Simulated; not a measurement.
**NdTe2: one candidate of a structure search**

Aim: relax a trial structure of NdTe2 and see where it ends.

Program: an electronic-structure code. Level of theory: DFT PBE, scalar-relativistic, plane waves, PAW; 4f electrons in the core of a trivalent norm-conserving potential. These are calculated values, not measurements.

**1. The system as given**

It takes space group P6/mmm (No. 191, hexagonal). The conventional cell has a = 3.625 Å, b = 3.625 Å, c = 9.453 Å, α = 90.00°, β = 90.00°, γ = 120.00°. Around Nd (site symmetry 6/mmm) lie 2 Te at 3.10 Å. Te (site symmetry 6mm) has 1 Nd at 3.10 Å and 1 Te at 3.25 Å in its first shell of neighbours.

Structure file:

```cif
data_structure
_symmetry_space_group_name_H-M 'P 1'
_symmetry_Int_Tables_number 1
_cell_length_a 3.6254
_cell_length_b 3.6254
_cell_length_c 9.4534
_cell_angle_alpha 90.000
_cell_angle_beta 90.000
_cell_angle_gamma 120.000
_cell_volume 107.60
loop_
_atom_site_label
_atom_site_type_symbol
_atom_site_fract_x
_atom_site_fract_y
_atom_site_fract_z
_atom_site_occupancy
Nd1 Nd 0.00000 0.00000 0.00000 1
Te1 Te 0.00000 0.00000 0.32834 1
Te2 Te 0.00000 0.00000 0.67166 1
```

A structure generator made this guess: random cell by space group and Wyckoff sites (P6/mmm, No. 191). Its size is a rough estimate.

**2. The guess as it stands, on a coarse mesh**

Input file input.yaml:

```yaml
crystal:
  lattice:
    - [3.62539274, 0.0, 0.0]
    - [-1.81269637, 3.13968221, 0.0]
    - [0.0, 0.0, 9.45337733]
  atoms:
    - { symbol: Nd, position: [0.0, 0.0, 0.0] }
    - { symbol: Te, position: [0.0, 0.0, 0.3283443] }
    - { symbol: Te, position: [0.0, 0.0, 0.6716557] }
basis:
  ecutwfc: 660
kpoints:
  mp_grid: { grid: [6, 6, 2] }
hamiltonian:
  xc: pbe
  pseudopotentials:
    kind: paw
    paw: { Nd: "pseudopotentials/pbe/nc/lanthanide_3plus/Nd.nc.paw" }
scf:
  occupations: { method: gaussian, width: 0.1 }
  lower_state_search: "off"
output:
  forces: true
  stress: true
  eigenvalues: true
```

The run is started by

```bash
> dft run input.yaml --threads 1 --pin off --max-ram 2560MiB --backend cpu --events-out ev --progress --plain --runs-dir out
```

The log of the run (excerpt; [...] marks lines left out):

```text
Warning: RAYON_NUM_THREADS=1 ignored (pool sized by the plan → 1); use --threads N
Nd: read from a norm-conserving record beside PAW files; such a site has no one-centre terms, and under a hybrid no exact exchange with its core (scaled_semilocal), whatever hamiltonian.pseudopotentials.frozen_core_exchange says
[...]
Pseudopotentials: kind: paw
Pseudopotential: Nd, nc, valence charge 11, recommended cutoff 653.07327 eV (normal), <dir>
Pseudopotential: Te, paw, valence charge 16, recommended cutoff 420 eV (normal), Te.paw
Functional definition: PBE
[...]
Crystal: 3 atoms, lattice volume = 107.604 Å³
Basis set: ecut = 660 eV, 4161 PW (Γ), exchange–correlation on 64×64×160 points (8 copies of the dense FFT grid, shifted against one another)
Bands: 26, of which v1, the nominal top of the filled ones, is band 22 counted from 1 (21 counted from 0)
Symmetry: 24 space group operations
Space group: P6/mmm (ITA 191), of the structure as read, at distance tolerance 4.8e-5 Å
k-points: 14 of 72
[...]
SCF iter   1: F=—  HF=-15018.775429 eV  |F-HF|=—  |Δ(HF+E_count)|=         —  Δρ=1.40e-1  dr2=2.74e2  ethr=3.10e-3  ⟨swp⟩=6.4  Hψ=1725  notcnv=0
[...]
SCF iter  11: F=-14999.517685 eV  HF=-14999.517685 eV  |F-HF|=1.43e-8  |Δ(HF+E_count)|=   1.36e-8  Δρ=2.34e-6  dr2=2.01e-8  ethr=2.33e-10  ⟨swp⟩=4.1  Hψ=1163  notcnv=0
[...]
SCF converged after 11 iterations
Free energy (F): -14999.517685 eV
[...]
E sigma→0 (E₀):  -14999.502610 eV
Entropy (-TS):   -0.030149 eV (-10.050 meV/atom)
Fermi energy:    8.678406 eV
[...]
--- Forces (eV/Å), atoms counted from 1 ---
  atom   1  Nd     0.00000000     0.00000000     0.00000000
  atom   2  Te    -0.00000000     0.00000000    -0.25934363
  atom   3  Te    -0.00000000     0.00000000     0.25934363
[...]
--- Stress (GPa, compression-positive) ---
       -1.430474      -0.000000       0.000000
       -0.000000      -1.430474       0.000000
        0.000000       0.000000       1.240117
  P = ⅓ Tr σ = -0.5403 GPa (-5.403 kbar)
--- Band table (eV; the first three rows and the last of 14) ---
  k-point 0: bands = ["-29.4585", "-28.1942", "-28.1942", "-28.1936", "-28.1936", "-28.1418", "-28.1388", "-28.1388", "-28.1325", "-28.1325", "-28.1192", "-10.6685", "-10.1212", "-10.1212", "-3.4808", "-2.5695", "3.9742", "6.6113", "7.5296", "10.1197", "10.1197", "10.3936", "10.3936", [...]
[...]
```

Run time: 5.5 s. Hardware: 1 thread of Arm Neoverse V1, shared host; peak memory 0.38 GiB.

From the probe: pressure -0.5 GPa, largest force 0.26 eV/Å, gap on this mesh none (metal). A cheap, loose relaxation comes first.

**3. A loose first relaxation**

Edit input.yaml of step 2 so:

```diff
@@ -25 +25,6 @@
   eigenvalues: true
+relax:
+  adjacent_minimum: "off"
+  f_tol: 0.04
+  max_steps: 70
+  cell: { stress_tol: 0.4 }
```

The run is started by

```bash
> dft run input.yaml --threads 1 --pin off --max-ram 2560MiB --backend cpu --events-out ev --progress --plain --runs-dir out
```

The log of the run:

```text
Warning: RAYON_NUM_THREADS=1 ignored (pool sized by the plan → 1); use --threads N
Nd: read from a norm-conserving record beside PAW files; such a site has no one-centre terms, and under a hybrid no exact exchange with its core (scaled_semilocal), whatever hamiltonian.pseudopotentials.frozen_core_exchange says
Engine: dft, aarch64-unknown-linux-gnu
Pseudopotentials: kind: paw
Pseudopotential: Nd, nc, valence charge 11, recommended cutoff 653.07327 eV (normal), <dir>
Pseudopotential: Te, paw, valence charge 16, recommended cutoff 420 eV (normal), Te.paw
Functional definition: PBE
  parameter kappa = 0.804
  parameter beta = 0.06672455060314922
  exchange = pbe_x(kappa = kappa, mu = beta*pi^2/3)
  correlation = pbe_c(beta = beta)
Crystal: 3 atoms, lattice volume = 107.604 Å³
Basis set: ecut = 660 eV, 4161 PW (Γ), exchange–correlation on 64×64×160 points (8 copies of the dense FFT grid, shifted against one another)
Bands: 26, of which v1, the nominal top of the filled ones, is band 22 counted from 1 (21 counted from 0)
Symmetry: 24 space group operations
Space group: P6/mmm (ITA 191), of the structure as read, at distance tolerance 4.8e-5 Å
k-points: 14 of 72
Non-local potential: Nd, projectors of the file, l = 0: 2, l = 1: 2, l = 2: 2, l = 3: 1
Non-local potential: Te, projectors of the file, l = 0: 2, l = 1: 2, l = 2: 2, l = 3: 2
PAW form: soft (Blöchl's): semilocal exchange-correlation on the pseudo side does not see the compensation charge
PAW one-centre angular grid: Te, 590 points (default); XC on 64 Gauss nodes
Initial density: superposition of atomic densities (chi_scale 0.1, normalization cell, long waves kept (reshape's long-wave potential 0.72 eV rms))
Initial wavefunctions: pseudopotential atomic-orbital guess
Functional: x = pbe(κ = 0.804, μ = 0.2195149727645171), c = pbe(β = 0.06672455060314922)
SCF iter   1: F=—  HF=-15018.775429 eV  |F-HF|=—  |Δ(HF+E_count)|=         —  Δρ=1.40e-1  dr2=2.74e2  ethr=3.10e-3  ⟨swp⟩=6.4  Hψ=1725  notcnv=0
preconditioner: auto → Kerker (q_TF=auto, 2.342 Å⁻¹)  [metal: Δε(μ)=0.030 eV  Ē_g=5.250 eV  σ=0.100 eV  W_gap=0.17  n_scr=24 (ndim 8)  ℏωp=13.9 eV  f_vac=0.000  D(μ)=6.10/eV (n_scr^D=50)]
SCF iter   2: F=—  HF=-15001.973148 eV  |F-HF|=—  |Δ(HF+E_count)|=    1.68e1  Δρ=4.23e-2  dr2=3.22e1  ethr=3.10e-3  ⟨swp⟩=4.4  Hψ=912  notcnv=0  defer=2
SCF iter   3: F=—  HF=-14999.860973 eV  |F-HF|=—  |Δ(HF+E_count)|=    2.11e0  Δρ=1.62e-2  dr2=2.44e0  ethr=3.10e-3  ⟨swp⟩=3.2  Hψ=632  notcnv=0  defer=6
SCF iter   4: F=—  HF=-14999.557120 eV  |F-HF|=—  |Δ(HF+E_count)|=   3.04e-1  Δρ=6.82e-3  dr2=2.09e-1  ethr=3.10e-3  ⟨swp⟩=3.0  Hψ=592  notcnv=0  defer=5
SCF iter   5: F=—  HF=-14999.515553 eV  |F-HF|=—  |Δ(HF+E_count)|=   4.16e-2  Δρ=2.63e-3  dr2=3.44e-2  ethr=4.85e-4  ⟨swp⟩=2.5  Hψ=540  notcnv=0  defer=5
SCF iter   6: F=—  HF=-14999.517070 eV  |F-HF|=—  |Δ(HF+E_count)|=   1.52e-3  Δρ=1.23e-3  dr2=3.76e-3  ethr=8.00e-5  ⟨swp⟩=2.5  Hψ=557  notcnv=0  defer=5
SCF iter   7: F=—  HF=-14999.517535 eV  |F-HF|=—  |Δ(HF+E_count)|=   4.65e-4  Δρ=3.50e-4  dr2=2.03e-4  ethr=8.74e-6  ⟨swp⟩=2.4  Hψ=634  notcnv=0  defer=5
SCF iter   8: F=—  HF=-14999.517639 eV  |F-HF|=—  |Δ(HF+E_count)|=   1.04e-4  Δρ=9.67e-5  dr2=2.09e-5  ethr=4.73e-7  ⟨swp⟩=3.0  Hψ=690  notcnv=0  defer=5
SCF iter   9: F=—  HF=-14999.517685 eV  |F-HF|=—  |Δ(HF+E_count)|=   4.54e-5  Δρ=1.92e-5  dr2=7.09e-7  ethr=4.85e-8  ⟨swp⟩=2.5  Hψ=675  notcnv=0  defer=5
SCF iter  10: F=—  HF=-14999.517685 eV  |F-HF|=—  |Δ(HF+E_count)|=   3.55e-8  Δρ=6.45e-6  dr2=1.62e-7  ethr=2.33e-10  ⟨swp⟩=9.6  Hψ=2079  notcnv=0
SCF iter  11: F=-14999.517685 eV  HF=-14999.517685 eV  |F-HF|=1.43e-8  |Δ(HF+E_count)|=   1.36e-8  Δρ=2.34e-6  dr2=2.01e-8  ethr=2.33e-10  ⟨swp⟩=4.1  Hψ=1163  notcnv=0
SCF 1 converged in 11 iterations: F = -14999.517685 eV  dr2 = 2.01e-8
relax step   1: F+E_penalty+E_count = -14999.51768482 eV  Δ(F+E_penalty+E_count) = +0.000e0 eV  max|allowed force component| = 2.593e-1 eV/Å  Δτ_max = 0.0000 Å  P = -0.540 GPa  Ω = 107.604 Å³  (11 SCF iters, dr2 threshold 1.00e-7 eV, accepted)
Crystal: 3 atoms, lattice volume = 105.748 Å³
Basis set: ecut = 660 eV, 4067 PW (Γ), exchange–correlation on 64×64×160 points (8 copies of the dense FFT grid, shifted against one another)
Initial density: handed on by an earlier stage of this run
Initial wavefunctions: those handed on with the density
iter 1 solved again at ethr=6.08e-4 eV; its pass at ethr=3.10e-3 eV (dr2=2.62e-1 eV) is discarded
SCF iter   1: F=—  HF=-14999.594319 eV  |F-HF|=—  |Δ(HF+E_count)|=         —  Δρ=5.74e-3  dr2=2.61e-1  ethr=6.08e-4  ⟨swp⟩=1.0  Hψ=2059  notcnv=0
preconditioner: auto → Kerker (q_TF=auto, 2.348 Å⁻¹)  [metal: Δε(μ)=0.037 eV  Ē_g=5.794 eV  σ=0.100 eV  W_gap=0.20  n_scr=24 (ndim 8)  ℏωp=14.0 eV  f_vac=0.002  D(μ)=5.82/eV (n_scr^D=50)]
SCF iter   2: F=—  HF=-14999.573349 eV  |F-HF|=—  |Δ(HF+E_count)|=   2.10e-2  Δρ=1.98e-3  dr2=1.83e-2  ethr=6.06e-4  ⟨swp⟩=1.1  Hψ=365  notcnv=0
SCF iter   3: F=—  HF=-14999.571059 eV  |F-HF|=—  |Δ(HF+E_count)|=   2.29e-3  Δρ=7.04e-4  dr2=7.27e-4  ethr=4.27e-5  ⟨swp⟩=2.1  Hψ=436  notcnv=0
SCF iter   4: F=—  HF=-14999.570911 eV  |F-HF|=—  |Δ(HF+E_count)|=   1.47e-4  Δρ=1.93e-4  dr2=1.36e-4  ethr=1.69e-6  ⟨swp⟩=2.4  Hψ=658  notcnv=0
SCF iter   5: F=—  HF=-14999.570950 eV  |F-HF|=—  |Δ(HF+E_count)|=   3.86e-5  Δρ=7.34e-5  dr2=7.32e-6  ethr=3.16e-7  ⟨swp⟩=1.3  Hψ=368  notcnv=0
SCF iter   6: F=—  HF=-14999.570951 eV  |F-HF|=—  |Δ(HF+E_count)|=   1.16e-6  Δρ=1.52e-5  dr2=3.04e-7  ethr=1.70e-8  ⟨swp⟩=2.0  Hψ=467  notcnv=0
SCF iter   7: F=-14999.570951 eV  HF=-14999.570951 eV  |F-HF|=8.57e-8  |Δ(HF+E_count)|=   1.08e-7  Δρ=5.60e-6  dr2=1.22e-7  ethr=6.98e-10  ⟨swp⟩=6.7  Hψ=1669  notcnv=0
SCF 2 converged in 7 iterations: F = -14999.570951 eV  dr2 = 1.22e-7
relax step   2: F+E_penalty+E_count = -14999.57095115 eV  Δ(F+E_penalty+E_count) = -5.327e-2 eV  max|allowed force component| = 5.267e-2 eV/Å  Δτ_max = 0.0580 Å  P = -0.072 GPa  Ω = 105.748 Å³  energy of the carried Pulay correction = +1.798e-5 eV  (7 SCF iters, dr2 threshold 3.00e-7 eV, accepted)
Crystal: 3 atoms, lattice volume = 100.282 Å³
Basis set: ecut = 660 eV, 3853 PW (Γ), exchange–correlation on 64×64×160 points (8 copies of the dense FFT grid, shifted against one another)
SCF iter   1: F=—  HF=-14999.980096 eV  |F-HF|=—  |Δ(HF+E_count)|=         —  Δρ=1.73e-2  dr2=2.94e0  ethr=3.10e-3  ⟨swp⟩=7.6  Hψ=1891  notcnv=0
preconditioner: auto → LDOS  [metal: Δε(μ)=0.044 eV  Ē_g=5.981 eV  σ=0.100 eV  W_gap=0.24  n_scr=24 (ndim 8)  ℏωp=14.4 eV  f_vac=0.020  D(μ)=2.07/eV (n_scr^D=6)  β→1.0]
SCF iter   2: F=—  HF=-15000.048834 eV  |F-HF|=—  |Δ(HF+E_count)|=   6.87e-2  Δρ=2.52e-2  dr2=6.78e0  ethr=3.10e-3  ⟨swp⟩=3.1  Hψ=644  notcnv=0  defer=7  recentre
SCF iter   3: F=—  HF=-14999.738783 eV  |F-HF|=—  |Δ(HF+E_count)|=   3.10e-1  Δρ=4.53e-3  dr2=1.86e-1  ethr=3.10e-3  ⟨swp⟩=2.4  Hψ=503  notcnv=0  defer=4
SCF iter   4: F=—  HF=-14999.730203 eV  |F-HF|=—  |Δ(HF+E_count)|=   8.58e-3  Δρ=1.60e-3  dr2=4.95e-3  ethr=4.33e-4  ⟨swp⟩=1.1  Hψ=445  notcnv=0  defer=6
SCF iter   5: F=—  HF=-14999.730225 eV  |F-HF|=—  |Δ(HF+E_count)|=   2.22e-5  Δρ=7.32e-4  dr2=4.70e-3  ethr=1.15e-5  ⟨swp⟩=2.1  Hψ=637  notcnv=0  defer=6
SCF iter   6: F=—  HF=-14999.729994 eV  |F-HF|=—  |Δ(HF+E_count)|=   2.31e-4  Δρ=3.97e-4  dr2=1.82e-3  ethr=1.09e-5  ⟨swp⟩=1.0  Hψ=358  notcnv=0  defer=6
SCF iter   7: F=—  HF=-14999.729874 eV  |F-HF|=—  |Δ(HF+E_count)|=   1.20e-4  Δρ=1.41e-4  dr2=2.31e-4  ethr=4.23e-6  ⟨swp⟩=1.0  Hψ=358  notcnv=0  defer=6
SCF iter   8: F=—  HF=-14999.729901 eV  |F-HF|=—  |Δ(HF+E_count)|=   2.74e-5  Δρ=3.52e-5  dr2=1.36e-5  ethr=5.37e-7  ⟨swp⟩=1.1  Hψ=360  notcnv=0  defer=6
SCF iter   9: F=—  HF=-14999.729900 eV  |F-HF|=—  |Δ(HF+E_count)|=   1.15e-6  Δρ=1.16e-5  dr2=1.14e-6  ethr=3.15e-8  ⟨swp⟩=2.0  Hψ=433  notcnv=0  defer=6
SCF iter  10: F=-14999.729900 eV  HF=-14999.729900 eV  |F-HF|=1.51e-7  |Δ(HF+E_count)|=   8.23e-8  Δρ=3.93e-6  dr2=1.59e-7  ethr=6.98e-10  ⟨swp⟩=7.9  Hψ=1498  notcnv=0
SCF 3 converged in 10 iterations: F = -14999.729900 eV  dr2 = 1.59e-7
relax step   3: F+E_penalty+E_count = -14999.72989971 eV  Δ(F+E_penalty+E_count) = -1.589e-1 eV  max|allowed force component| = 4.534e-2 eV/Å  Δτ_max = 0.1112 Å  P = +1.050 GPa  Ω = 100.282 Å³  energy of the carried Pulay correction = +7.282e-5 eV  (10 SCF iters, dr2 threshold 3.00e-7 eV, accepted)
[... 13 lines left out ...]
relax step   4: F+E_penalty+E_count = -14999.77341976 eV  Δ(F+E_penalty+E_count) = -4.352e-2 eV  max|allowed force component| = 9.328e-2 eV/Å  Δτ_max = 0.1142 Å  P = +1.000 GPa  Ω = 103.554 Å³  energy of the carried Pulay correction = +3.965e-5 eV  (8 SCF iters, dr2 threshold 3.00e-7 eV, accepted)
[... 14 lines left out ...]
relax step   5: F+E_penalty+E_count = -14999.77168783 eV  Δ(F+E_penalty+E_count) = +1.732e-3 eV  max|allowed force component| = 3.259e-2 eV/Å  Δτ_max = 0.0756 Å  P = -0.581 GPa  Ω = 112.405 Å³  energy of the carried Pulay correction = -4.512e-5 eV  (10 SCF iters, dr2 threshold 3.00e-7 eV, rejected (line search))
[... 15 lines left out ...]
relax step   6: F+E_penalty+E_count = -14999.78503774 eV  Δ(F+E_penalty+E_count) = -1.162e-2 eV  max|allowed force component| = 4.297e-3 eV/Å  Δτ_max = 0.0212 Å  P = +0.173 GPa  Ω = 106.669 Å³  energy of the carried Pulay correction = +9.017e-6 eV  (11 SCF iters, accepted)
[... 12 lines left out ...]
relax step   7: F+E_penalty+E_count = -14999.78783444 eV  Δ(F+E_penalty+E_count) = -2.797e-3 eV  max|allowed force component| = 1.422e-2 eV/Å  Δτ_max = 0.0315 Å  P = +0.012 GPa  Ω = 108.267 Å³  energy of the carried Pulay correction = -6.348e-6 eV  (7 SCF iters, dr2 threshold 3.00e-7 eV, accepted)
Basis set: ecut = 660 eV, 4167 PW (Γ), exchange–correlation on 60×60×192 points (8 copies of the dense FFT grid, shifted against one another)
Initial wavefunctions: pseudopotential atomic-orbital guess (no wavefunctions were taken with the density)
iter 1 solved again at ethr=1.07e-7 eV; its pass at ethr=3.10e-3 eV (dr2=4.60e-5 eV) is discarded
SCF iter   1: F=—  HF=-14999.788943 eV  |F-HF|=—  |Δ(HF+E_count)|=         —  Δρ=1.82e-4  dr2=2.08e-6  ethr=1.07e-7  ⟨swp⟩=4.0  Hψ=2790  notcnv=0
preconditioner: auto → LDOS  [metal: Δε(μ)=0.050 eV  Ē_g=6.128 eV  σ=0.100 eV  W_gap=0.27  n_scr=26 (ndim 8)  ℏωp=13.8 eV  f_vac=0.081  D(μ)=5.08/eV (n_scr^D=52)  β→1.0]
SCF iter   2: F=—  HF=-14999.789231 eV  |F-HF|=—  |Δ(HF+E_count)|=   2.88e-4  Δρ=1.11e-5  dr2=2.06e-8  ethr=4.84e-9  ⟨swp⟩=2.0  Hψ=658  notcnv=0
SCF iter   3: F=-14999.789231 eV  HF=-14999.789231 eV  |F-HF|=9.79e-10  |Δ(HF+E_count)|=   4.05e-8  Δρ=1.14e-6  dr2=1.74e-9  ethr=4.47e-12  ⟨swp⟩=7.5  Hψ=1879  notcnv=0
SCF 8 converged in 3 iterations: F = -14999.789231 eV  dr2 = 1.74e-9
relax step   8: F+E_penalty+E_count = -14999.78923135 eV  Δ(F+E_penalty+E_count) = -1.397e-3 eV  max|allowed force component| = 1.444e-2 eV/Å  Δτ_max = 0.0000 Å  P = +0.040 GPa  Ω = 108.267 Å³  stress off target by 1.35e-1 GPa  SCF on the basis re-selected at this cell (its energy is not comparable with the rows above)  (3 SCF iters)
basis re-selected at this cell: Δ(F+E_penalty+E_count) = -1.397e-3 eV, ΔP = +0.028 GPa vs the last step (what re-selecting the basis moved, of the pressure what is left beyond the Pulay correction that the steps carried, after the strain that the cell walked since its last selection, with what the two solves' SCF thresholds leave and, on support functions, any second-order correction that the steps lacked; it is no measure of the basis error at this ecutwfc). The dense FFT grid was sized anew with the basis: this SCF ran on 30×30×96 points, the steps before it on 32×32×80, so part of this shift can come from that change (see relax.cell in the input reference). This SCF's stress stands 1.35e-1 GPa from its target on what of the cell is left free (relax.cell.stress_tol is 4.00e-1 GPa) and its largest allowed force component is 1.44e-2 eV/Å (relax.f_tol is 4.00e-2 eV/Å): within both
SCF converged after 3 iterations
Free energy (F): -14999.789231 eV
Harris-Foulkes:  -14999.789231 eV  (|F-HF|=9.79e-10)
Internal energy: -14999.763851 eV  (E = F + TS)
E sigma→0 (E₀):  -14999.776541 eV
Entropy (-TS):   -0.025380 eV (-8.460 meV/atom)
Fermi energy:    8.585182 eV
--- Per-component energies (eV) ---
  E_band       = -628.766955
  E_kinetic    = 601.809238
  E_local      = -3349.321419  (includes V_loc(G=0)·N_el)
  E_nonlocal   = -568.590766
  E_hartree    = 1916.898196
  E_xc         = -502.339942
  E_vxc        = -387.098551  (∫ρ·V_xc dr)
  E_paw        = -9324.239118  (= ΣΔE_a)
  E_vpaw       = -759.363138  (= ΣTr[D̂ρ^β])
  E_aug_tail   = 0.000073  (compensation charges beyond the density's cutoff)
  E_ewald      = -3773.980114
  E_smearing   = -0.025380  (= −TS)
  E_closure    = -0.000000  (closes the sum)
  Σ components = -14999.789231   (vs F -14999.789231, Δ=0.00e0)
--- Forces (eV/Å), atoms counted from 1 ---
  atom   1  Nd     0.00000000     0.00000000     0.00000000
  atom   2  Te     0.00000000     0.00000000    -0.01444100
  atom   3  Te    -0.00000000    -0.00000000     0.01444100
  max |Σ_I F_I| component: 8.62e-27 eV/Å
--- Stress (GPa, compression-positive) ---
       -0.008070      -0.000000      -0.000000
       -0.000000      -0.008070       0.000000
       -0.000000       0.000000       0.135287
  P = ⅓ Tr σ = 0.0397 GPa (0.397 kbar)
--- Band table (eV; the first three rows and the last of 14) ---
  k-point 0: bands = ["-29.4517", "-28.5385", "-28.5385", "-28.5385", "-28.5385", "-28.3538", "-28.3538", "-28.3538", "-28.3538", "-28.3201", "-28.3188", "-10.6994", "-9.8018", "-9.8018", "-3.9402", "-3.7414", "4.2332", "5.7337", "6.4333", "10.4119", "10.4119", "11.0405", "11.0781", "11.0781", "11.2502", "11.2502"]
  k-point 1: bands = ["-29.4517", "-28.5385", "-28.5385", "-28.5385", "-28.5385", "-28.3538", "-28.3538", "-28.3538", "-28.3538", "-28.3204", "-28.3184", "-10.6994", "-9.8018", "-9.8018", "-3.8765", "-3.8099", "4.6616", "5.0560", "6.5507", "10.4119", "10.4119", "11.0412", "11.0412", "11.2952", "11.2952", "12.2216"]
  k-point 2: bands = ["-29.4036", "-28.5387", "-28.5387", "-28.5312", "-28.5312", "-28.3566", "-28.3565", "-28.3546", "-28.3545", "-28.3160", "-28.3146", "-10.6343", "-10.2120", "-9.8919", "-3.5430", "-3.3513", "4.6811", "6.0578", "7.2272", "8.6486", "8.7974", "9.7553", "10.4194", "10.5380", "11.3287", "11.4087"]
  k-point 13: bands = ["-29.2301", "-28.5223", "-28.5223", "-28.5223", "-28.5223", "-28.3615", "-28.3615", "-28.3614", "-28.3614", "-28.3023", "-28.2999", "-10.8690", "-10.8690", "-10.3982", "-1.2489", "-1.1777", "4.9630", "4.9630", "5.1539", "5.1539", "7.2643", "7.7313", "9.4462", "9.4462", "9.8142", "9.8142"]
--- Relaxed structure (7 steps of the walk, 6 accepted, 1 SCFs on fresh bases) ---
  F+E_penalty+E_count = -14999.78923135 eV   max|allowed force component| = 1.444e-2 eV/Å   (the final SCF, on the basis selected at the relaxed cell)
  cell:  # Å, volume = 108.2667 Å³
    - [3.4021287165276055, 1.6130548608050805e-35, 0.0]
    - [-1.7010643582638028, 2.946329895457453, 0.0]
    - [0.0, 0.0, 10.800969519465037]
  atoms:
    - { symbol: Nd, position: [7.941589967912882e-36, -1.916923647740206e-35, 0.0] }
    - { symbol: Te, position: [-1.2824686056266572e-35, 9.584618238701028e-36, 0.2927985957004519] }
    - { symbol: Te, position: [4.883096088353695e-36, 9.584618238701028e-36, 0.7072014042995483] }
```

Wall time 40 s (1 thread of Arm Neoverse V1, shared host); peak memory 0.41 GiB.

Relaxation path:

```
step  energy from step 1 (eV/cell)  largest force component (eV/Å)  pressure (GPa)  volume (Å³)
   1                        0.0000                          0.2593           -0.54       107.60
   2                       -0.0533                          0.0527           -0.07       105.75
   3                       -0.2122                          0.0453            1.05       100.28
   4                       -0.2557                          0.0933            1.00       103.55
   5                       -0.2540                          0.0326           -0.58       112.41
   6                       -0.2674                          0.0043            0.17       106.67
   7                       -0.2701                          0.0142            0.01       108.27
   8                       -0.2715                          0.0144            0.04       108.27
```

Step 1 is the start. Step 8 repeats the geometry before it on a plane-wave basis chosen anew for that cell, so its energy need not be comparable with the rows above. Step 5 was tried and not accepted.

|  | before | after | change |
| --- | --- | --- | --- |
| a (Å) | 3.625 | 3.402 | -6.2 % |
| b (Å) | 3.625 | 3.402 | -6.2 % |
| c (Å) | 9.453 | 10.801 | +14.3 % |
| volume (Å³/atom) | 35.87 | 36.09 | +0.6 % |
| shortest distance (Å) | 3.104 | 3.163 | +1.9 % |
| space group (0.01 Å) | P6/mmm | P6/mmm | same |

The run keeps the 24 symmetry operations of the start, so it could not have lowered the symmetry.

[end of part 1 of 2]
